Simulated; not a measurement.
**B3LYP/6-31G(d) (Cartesian functions) run of C5H8O2 (delta-valerolactone)**

Aim: the vertical singlet–triplet gap of C5H8O2 (delta-valerolactone) at B3LYP/6-31G* (Cartesian functions), from 2 runs. 

The results are computed with an electronic-structure code.

25 further runs of the same task are left out: 25 set aside as unsound or not needed. Runs told in other sessions of the task aren't counted.

## (1) The molecule

The species is C5H8O2 (15 atoms), meant as a singlet with charge 0. As SMILES, `O=C1CCCCO1`. Geometry: relaxed at PBE0-D4/def2-TZVP. This is one conformer, not always the lowest.

Bond lengths: O1–C2 1.198 Å, C2–C3 1.512 Å, C3–C4 1.519 Å, C4–C5 1.515 Å, C5–C6 1.508 Å, C2–O7 1.345 Å, C6–O7 1.430 Å, C3–H8 1.090 Å, C3–H9 1.096 Å, C4–H10 1.092 Å, C4–H11 1.096 Å, C5–H12 1.095 Å, C5–H13 1.093 Å, C6–H14 1.091 Å, C6–H15 1.096 Å. Some angles: O1–C2–C3 122.1°, O1–C2–O7 118.9°, C3–C2–O7 118.9°, C2–C3–C4 115.8°, C3–C4–C5 108.7°, C4–C5–C6 108.9°, C5–C6–O7 113.9°, C2–O7–C6 122.5°, C2–C3–H8 106.7°, C2–C3–H9 104.8°.

## (2) A single-point energy at B3LYP/6-31G(d) (Cartesian functions)

Contents of input.yaml:

```yaml
crystal:
  periodic: [false, false, false]
  atoms:
    - {symbol: O, position_ang: [-1.641450, -2.096770, 1.041390]}
    - {symbol: C, position_ang: [-1.018270, -1.171200, 0.606410]}
    - {symbol: C, position_ang: [0.493010, -1.137570, 0.628380]}
    - {symbol: C, position_ang: [1.144100, -0.126960, -0.299830]}
    - {symbol: C, position_ang: [0.390300, 1.183630, -0.196720]}
    - {symbol: C, position_ang: [-1.048600, 0.951500, -0.583230]}
    - {symbol: O, position_ang: [-1.685800, -0.094100, 0.154710]}
    - {symbol: H, position_ang: [0.832150, -2.158440, 0.450330]}
    - {symbol: H, position_ang: [0.752280, -0.908130, 1.668720]}
    - {symbol: H, position_ang: [2.199320, -0.005860, -0.044760]}
    - {symbol: H, position_ang: [1.107950, -0.486440, -1.334150]}
    - {symbol: H, position_ang: [0.445590, 1.573400, 0.825580]}
    - {symbol: H, position_ang: [0.810190, 1.945780, -0.858580]}
    - {symbol: H, position_ang: [-1.664050, 1.835420, -0.411130]}
    - {symbol: H, position_ang: [-1.116730, 0.695750, -1.647110]}
basis:
  gaussian: {orbitals: "6-31G*"}
hamiltonian: {xc: {name: B3LYP}}
accuracy: high
output: {orbitals: {seedname: orbitals}}
```

Started as:

```bash
$ dft run input.yaml --threads 1 --pin off --max-ram 3480MiB --events-out events.jsonl --progress --plain --runs-dir runs
```

Log:

```text
Warning: RAYON_NUM_THREADS=1 ignored (pool sized by the plan → 1); use --threads N
Functional definition: B3LYP
  name "B3LYP"
  parameter a0 = 0.2
  parameter ax = 0.72
  parameter ac = 0.81
  exchange = (1 - a0 - ax)*slater_x + ax*b88_x + a0*exact_x
  correlation = (1 - ac)*vwn_rpa_c + ac*lyp_c
2937 factors; integrals over basis functions are off by at most 3.6e-9 eV
mean field evaluation 1: about -9400.7692 eV, gradient 6.6e1 eV
mean field evaluation 2: about -9393.2418 eV, gradient 9.2e1 eV
mean field evaluation 4: about -9409.4982 eV, gradient 5.3e0 eV
mean field evaluation 8: about -9409.7626 eV, gradient 1.0e0 eV
mean field evaluation 16: about -9409.7652 eV, gradient 1.7e-4 eV
mean field -9409.76520332 eV, -345.8024930542 hartree, gradient 3.8e-8 eV, S^2 0.000000; 0 other end points of the search recorded, 0 dependent functions left out
reference -9409.76523919 eV, -345.8024943721 hartree; 27, 27 occupied and 94, 94 virtual orbitals, 2937 factors
Total energy: -9409.76523919 eV, -345.8024943721 hartree
```

Wall time 19 s (1 thread of Arm Neoverse V1, shared host); peak memory 0.54 GiB.

## (3) The triplet at the same level

Contents of run.yaml:

```yaml
crystal:
  periodic: [false, false, false]
  atoms:
    - {symbol: O, position_ang: [-1.641450, -2.096770, 1.041390]}
    - {symbol: C, position_ang: [-1.018270, -1.171200, 0.606410]}
    - {symbol: C, position_ang: [0.493010, -1.137570, 0.628380]}
    - {symbol: C, position_ang: [1.144100, -0.126960, -0.299830]}
    - {symbol: C, position_ang: [0.390300, 1.183630, -0.196720]}
    - {symbol: C, position_ang: [-1.048600, 0.951500, -0.583230]}
    - {symbol: O, position_ang: [-1.685800, -0.094100, 0.154710]}
    - {symbol: H, position_ang: [0.832150, -2.158440, 0.450330]}
    - {symbol: H, position_ang: [0.752280, -0.908130, 1.668720]}
    - {symbol: H, position_ang: [2.199320, -0.005860, -0.044760]}
    - {symbol: H, position_ang: [1.107950, -0.486440, -1.334150]}
    - {symbol: H, position_ang: [0.445590, 1.573400, 0.825580]}
    - {symbol: H, position_ang: [0.810190, 1.945780, -0.858580]}
    - {symbol: H, position_ang: [-1.664050, 1.835420, -0.411130]}
    - {symbol: H, position_ang: [-1.116730, 0.695750, -1.647110]}
basis:
  gaussian: {orbitals: "6-31G*"}
magnetization: {spin_polarized: true, initial_magnetization: 2}
accuracy: high
hamiltonian: {xc: {name: B3LYP}}
output: {orbitals: {seedname: orbitals}}
```

Started as:

```bash
$ dft run run.yaml --threads 1 --pin off --max-ram 3480MiB --events-out events.jsonl --progress --plain --runs-dir runs
```

Log:

```text
Warning: RAYON_NUM_THREADS=1 ignored (pool sized by the plan → 1); use --threads N
[... 7 set-up lines as earlier in the session ...]
2937 factors; integrals over basis functions are off by at most 3.6e-9 eV
mean field evaluation 1: about -9396.2094 eV, gradient 4.1e1 eV
mean field evaluation 2: about -9388.2765 eV, gradient 5.9e1 eV
mean field evaluation 4: about -9403.9847 eV, gradient 9.4e0 eV
mean field evaluation 8: about -9404.3473 eV, gradient 9.7e-1 eV
mean field evaluation 16: about -9404.5894 eV, gradient 5.7e-2 eV
mean field evaluation 32: about -9404.5896 eV, gradient 1.4e-5 eV
mean field -9404.58962185 eV, -345.6122939430 hartree, gradient 6.1e-8 eV, S^2 2.005058; 2 other end points of the search recorded, 0 dependent functions left out
reference -9404.58965921 eV, -345.6122953160 hartree; 28, 26 occupied and 93, 95 virtual orbitals, 2937 factors
Total energy: -9404.58965921 eV, -345.6122953160 hartree
```

Run time: 54 s. Hardware: 1 thread of Arm Neoverse V1, shared host; peak memory 0.74 GiB.

## (4) What came out

Level: B3LYP/6-31G* (Cartesian functions).

```
                                        quantity          value
                           singlet: total energy  -345.80249 Eh
                            singlet: HOMO energy       -7.00 eV
                            singlet: LUMO energy        0.43 eV
                          singlet: HOMO–LUMO gap        7.43 eV
                           triplet: total energy  -345.61230 Eh
     triplet: HOMO energy (highest over α and β)       -1.92 eV
                                   triplet: ⟨S²⟩          2.005
vertical energy of the triplet above the singlet       5.176 eV
```

At this shape the triplet lies 5.18 eV (499 kJ/mol) above the singlet.
